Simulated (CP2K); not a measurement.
# GFN2-xTB run of C3H8Si (SMILES [H][Si]([H])(C)C=C)

What is the energy change on altering one bond length of C3H8Si at GFN2-xTB? 

Program for the calculation: CP2K 2026.2.

1 further run of the same task is left out (it didn't finish).

### Step 1. The system as given

C3H8Si has 12 atoms, charge 0, and is taken as a singlet. SMILES: `[H][Si]([H])(C)C=C`. The coordinates come from a GFN2-xTB relaxation. This is one conformer, not always the lowest.

Bond lengths: Si1–C4 1.900 Å, Si1–C8 1.885 Å, C8–C9 1.324 Å, Si1–H2 1.468 Å, Si1–H3 1.471 Å, C4–H5 1.086 Å, C4–H6 1.087 Å, C4–H7 1.087 Å, C8–H10 1.085 Å, C9–H11 1.078 Å, C9–H12 1.080 Å. Some angles: C4–Si1–C8 109.0°, Si1–C8–C9 125.1°, Si1–C4–H5 111.0°, Si1–C4–H6 111.5°, Si1–C4–H7 111.4°, H2–Si1–C4 110.0°, H2–Si1–C8 109.8°, H3–Si1–C4 109.4°, H3–Si1–C8 108.8°, Si1–C8–H10 117.0°.

### Step 2. Energy and forces at GFN2-xTB

Contents of molecule.xyz:

```xyz
12

Si     0.770580     0.313760     0.342150
H      0.639640     0.350980     1.803490
H      2.189700     0.202550    -0.027920
C      0.043100     1.896950    -0.416490
H      0.583360     2.775630    -0.076420
H     -1.000790     2.025800    -0.143440
H      0.098330     1.878210    -1.501440
C     -0.156100    -1.176600    -0.344720
C     -0.818610    -2.062840     0.381600
H     -0.141440    -1.312530    -1.420730
H     -0.870460    -1.986590     1.455760
H     -1.337300    -2.905320    -0.051840
```

Contents of job.py:

```python
import numpy as np
from ase.io import read
from ase.calculators.cp2k import CP2K

atoms = read("molecule.xyz")
atoms.set_cell([13.5, 15.7, 13.3])
atoms.center()
inp = """
&FORCE_EVAL
  METHOD QUICKSTEP
  &DFT
    CHARGE 0
    MULTIPLICITY 1
    &QS
      METHOD XTB
      EPS_DEFAULT 1.0E-10
      &XTB
        GFN_TYPE TBLITE
        &TBLITE
          METHOD GFN2
        &END TBLITE
        CHECK_ATOMIC_CHARGES F
      &END XTB
    &END QS
    &POISSON
      PERIODIC NONE
      POISSON_SOLVER ANALYTIC
    &END POISSON
    ! self-consistent field
    &SCF
      SCF_GUESS ATOMIC
      EPS_SCF 1.0E-07
      MAX_SCF 150
      ADDED_MOS 4
      &DIAGONALIZATION
        ALGORITHM STANDARD
      &END DIAGONALIZATION
      &MIXING
        METHOD DIRECT_P_MIXING
        ALPHA 0.4
      &END MIXING
    &END SCF
    ! extra output
    &PRINT
      &MOMENTS
        PERIODIC F
        REFERENCE COM
        MAX_MOMENT 1
      &END MOMENTS
      &MO ON
        ENERGIES T
        OCCUPATION_NUMBERS T
        NDIGITS 6
        &EACH
          QS_SCF 0
        &END EACH
        ADD_LAST NUMERIC
      &END MO
      &HIRSHFELD OFF
      &END HIRSHFELD
    &END PRINT
  &END DFT
  &SUBSYS
  &END SUBSYS
&END FORCE_EVAL
"""
calculator = CP2K(command="cp2k.psmp -s", label="mol", inp=inp, basis_set=None, basis_set_file=None, potential_file=None, pseudo_potential=None, xc=None, cutoff=None, max_scf=None, charge=None, uks=False,
            force_eval_method=None, print_level="LOW", poisson_solver=None, stress_tensor=False)
atoms.calc = calculator
print("E / eV:", round(atoms.get_potential_energy(), 6))
forces = atoms.get_forces()
print(np.array2string(forces, precision=5, suppress_small=True))
print("largest force / (eV/A): %.4f" % np.linalg.norm(forces, axis=1).max())
```

The run is started by

```
$ OMP_NUM_THREADS=1 python job.py
```

Standard output:

```text
E / eV: -331.335365
[[ 0.00194 -0.00204  0.00536]
 [ 0.00108  0.00092  0.00028]
 [-0.00049  0.00089 -0.00017]
 [ 0.00013  0.00054 -0.00037]
 [-0.00379 -0.00237 -0.0001 ]
 [ 0.00256 -0.0021  -0.00139]
 [ 0.00123 -0.00025 -0.00185]
 [-0.0096  -0.00021  0.00688]
 [ 0.01375  0.0028  -0.00751]
 [-0.00094  0.00061 -0.00436]
 [-0.00119  0.00101  0.0056 ]
 [-0.00466  0.00019 -0.00235]]
largest force / (eV/A): 0.0159
```

mol.out:

```text
CP2K| version string:                                       CP2K version 2026.2
 CP2K| Input file name                                                   mol.inp

 GLOBAL| Basis set file name                                           BASIS_SET
 GLOBAL| Potential file name                                           POTENTIAL
 GLOBAL| Coordinate file name                                      __STD_INPUT__
 GLOBAL| Method name                                                        CP2K
 GLOBAL| Project name                                                        mol
 GLOBAL| Run type                                                   ENERGY_FORCE
 GLOBAL| FFT library                                                       FFTW3
 GLOBAL| Diagonalization library                                       ScaLAPACK
 GLOBAL| Global print level                                                  LOW
 GLOBAL| Total number of message passing processes                             1
 GLOBAL| Number of threads for this process                                    1
 GLOBAL| CPU model name                                                  UNKNOWN

 GENERATE|  Preliminary Number of Bonds generated:                             0
 GENERATE|  Achieved consistency in connectivity generation.

 *** WARNING in qs_kind_types.F:2330 :: Information provided in the input ***
[... 5 lines left out ...]
 *** WARNING in qs_kind_types.F:2330 :: Information provided in the input ***
[... 81 lines left out ...]
  *** SCF run converged in    19 steps ***
[... 2 lines left out ...]
  Repulsive potential energy:                                   0.20035919545001
[... 1 line left out ...]
  Self-consistent dispersion energy:                           -0.00629739226459
[... 2 lines left out ...]
  Electronic entropic energy:                                  -0.00000000000000
[... 2 lines left out ...]
  Total energy:                                               -12.17635112767281
[... 2 lines left out ...]
 TB_DIPOLE| Dipole type                                             non-periodic
[... 1 line left out ...]
 TB_DIPOLE| Moment [a.u.]           0.13801280       0.03054786       0.07347524
[... 1 line left out ...]
 TB_DIPOLE| Derivative [a.u.]       0.00000000       0.00000000       0.00000000
[... 39 lines left out ...]
 -------------------------------------------------------------------------------
```

Run time: 0.91 s. Hardware: 1 thread of Arm Neoverse V1, shared host.

### Step 3. The distorted shape at the same level

Contents of molecule.xyz:

```xyz
12

Si     0.737443     0.325004     0.993094
H      0.606503     0.362224     2.454434
H      2.156563     0.213794     0.623024
C      0.009963     1.908194     0.234454
H      0.550223     2.786874     0.574524
H     -1.033927     2.037044     0.507504
H      0.098330     1.878210    -1.501440
C     -0.189237    -1.165356     0.306224
C     -0.851747    -2.051596     1.032544
H     -0.174577    -1.301286    -0.769786
H     -0.903597    -1.975346     2.106704
H     -1.370437    -2.894076     0.599104
```

Contents of calc.py:

```python
import numpy as np
from ase.io import read
from ase.calculators.cp2k import CP2K

atoms = read("molecule.xyz")
atoms.set_cell([13.5, 15.7, 14.0])
atoms.center()
template = """
&FORCE_EVAL
    METHOD Quickstep
    &DFT
        CHARGE 0
        MULTIPLICITY 1
        &QS
            METHOD XTB
            EPS_DEFAULT 1.0E-10
            &XTB
                GFN_TYPE TBLITE
                &TBLITE
                    METHOD GFN2
                &END TBLITE
                CHECK_ATOMIC_CHARGES F
            &END XTB
        &END QS
        ! no periodic images
        &POISSON
            PERIODIC NONE
            POISSON_SOLVER ANALYTIC
        &END POISSON
        &SCF
            SCF_GUESS ATOMIC
            EPS_SCF 1.0E-07
            MAX_SCF 150
            ADDED_MOS 4
            &DIAGONALIZATION
                ALGORITHM STANDARD
            &END DIAGONALIZATION
            &MIXING
                METHOD DIRECT_P_MIXING
                ALPHA 0.4
            &END MIXING
        &END SCF
        ! extra output
        &PRINT
            &MOMENTS
                PERIODIC F
                REFERENCE COM
                MAX_MOMENT 1
            &END MOMENTS
            &MO ON
                ENERGIES T
                OCCUPATION_NUMBERS T
                NDIGITS 6
                &EACH
                    QS_SCF 0
                &END EACH
                ADD_LAST NUMERIC
            &END MO
            &HIRSHFELD OFF
            &END HIRSHFELD
        &END PRINT
    &END DFT
    &SUBSYS
    &END SUBSYS
&END FORCE_EVAL
"""
cp2k = CP2K(command="cp2k.psmp -s", label="qs", inp=template, basis_set=None, basis_set_file=None, potential_file=None, pseudo_potential=None, xc=None, cutoff=None, max_scf=None, charge=None, uks=False,
            force_eval_method=None, print_level="LOW", poisson_solver=None, stress_tensor=False)
atoms.calc = cp2k
print("E / eV:", round(atoms.get_potential_energy(), 6))
forces = atoms.get_forces()
print(np.array2string(forces, precision=5, suppress_small=True))
print("largest force / (eV/A): %.4f" % np.linalg.norm(forces, axis=1).max())
```

The run is started by

```
$ OMP_NUM_THREADS=1 python calc.py
```

Standard output:

```text
E / eV: -329.054909
[[ 0.0269   0.03975 -0.5485 ]
 [-0.0248   0.02727  0.03517]
 [-0.02588  0.00881  0.04446]
 [ 0.21839 -0.23275 -2.43834]
 [ 0.04559  0.01433 -0.58059]
 [-0.00375 -0.01046 -0.58555]
 [-0.23406  0.12237  4.01585]
 [-0.01914  0.00703  0.02784]
 [ 0.01482  0.00668 -0.01417]
 [ 0.01367  0.02579  0.02554]
 [-0.00966 -0.00827  0.01581]
 [-0.00208 -0.00056  0.00247]]
largest force / (eV/A): 4.0245
```

qs.out:

```text
CP2K| version string:                                       CP2K version 2026.2
 CP2K| Input file name                                                    qs.inp

 GLOBAL| Basis set file name                                           BASIS_SET
 GLOBAL| Potential file name                                           POTENTIAL
 GLOBAL| Coordinate file name                                      __STD_INPUT__
 GLOBAL| Method name                                                        CP2K
 GLOBAL| Project name                                                         qs
 GLOBAL| Run type                                                   ENERGY_FORCE
 GLOBAL| FFT library                                                       FFTW3
 GLOBAL| Diagonalization library                                       ScaLAPACK
 GLOBAL| Global print level                                                  LOW
 GLOBAL| Total number of message passing processes                             1
 GLOBAL| Number of threads for this process                                    1
 GLOBAL| CPU model name                                                  UNKNOWN

 GENERATE|  Preliminary Number of Bonds generated:                             0
 GENERATE|  Achieved consistency in connectivity generation.

 *** WARNING in qs_kind_types.F:2330 :: Information provided in the input ***
[... 5 lines left out ...]
 *** WARNING in qs_kind_types.F:2330 :: Information provided in the input ***
[... 80 lines left out ...]
  *** SCF run converged in    18 steps ***
[... 2 lines left out ...]
  Repulsive potential energy:                                   0.18284095427613
[... 1 line left out ...]
  Self-consistent dispersion energy:                           -0.00691046906663
[... 2 lines left out ...]
  Electronic entropic energy:                                  -0.00000000000000
[... 2 lines left out ...]
  Total energy:                                               -12.09254592027365
[... 2 lines left out ...]
 TB_DIPOLE| Dipole type                                             non-periodic
[... 1 line left out ...]
 TB_DIPOLE| Moment [a.u.]           0.11531435       0.05777103       0.36647266
[... 1 line left out ...]
 TB_DIPOLE| Derivative [a.u.]       0.00000000       0.00000000       0.00000000
[... 39 lines left out ...]
 -------------------------------------------------------------------------------
```

Wall time 0.91 s (1 thread of Arm Neoverse V1, shared host).

### Step 4. Summary of results

Level: GFN2-xTB.

| quantity | value |
| --- | --- |
| first shape: total energy | -12.17635 Eh |
| first shape: dipole moment (from atomic charges alone) | 0.40 D |
| first shape: HOMO energy | -10.62 eV |
| first shape: LUMO energy | -6.10 eV |
| first shape: HOMO–LUMO gap | 4.52 eV |
| distorted shape: total energy | -12.09255 Eh |
| distorted shape: dipole moment (from atomic charges alone) | 0.99 D |
| distorted shape: HOMO energy | -10.66 eV |
| distorted shape: LUMO energy | -6.74 eV |
| distorted shape: HOMO–LUMO gap | 3.92 eV |
| energy change with the C4–H7 bond stretched from 1.087 to 1.738 Å | 2.280 eV |

One bond (distorted shape) is far stretched, which a spin-restricted single reference describes badly. With the C4–H7 bond stretched from 1.087 to 1.738 Å the energy rises by 2.28 eV (220 kJ/mol). A restricted reference can't describe the breaking bond well at this length. The dipole (first shape) comes from point charges on the atoms alone, without atomic dipoles, so it is partial. The dipole (distorted shape) comes from point charges on the atoms alone, without atomic dipoles, so it is partial.
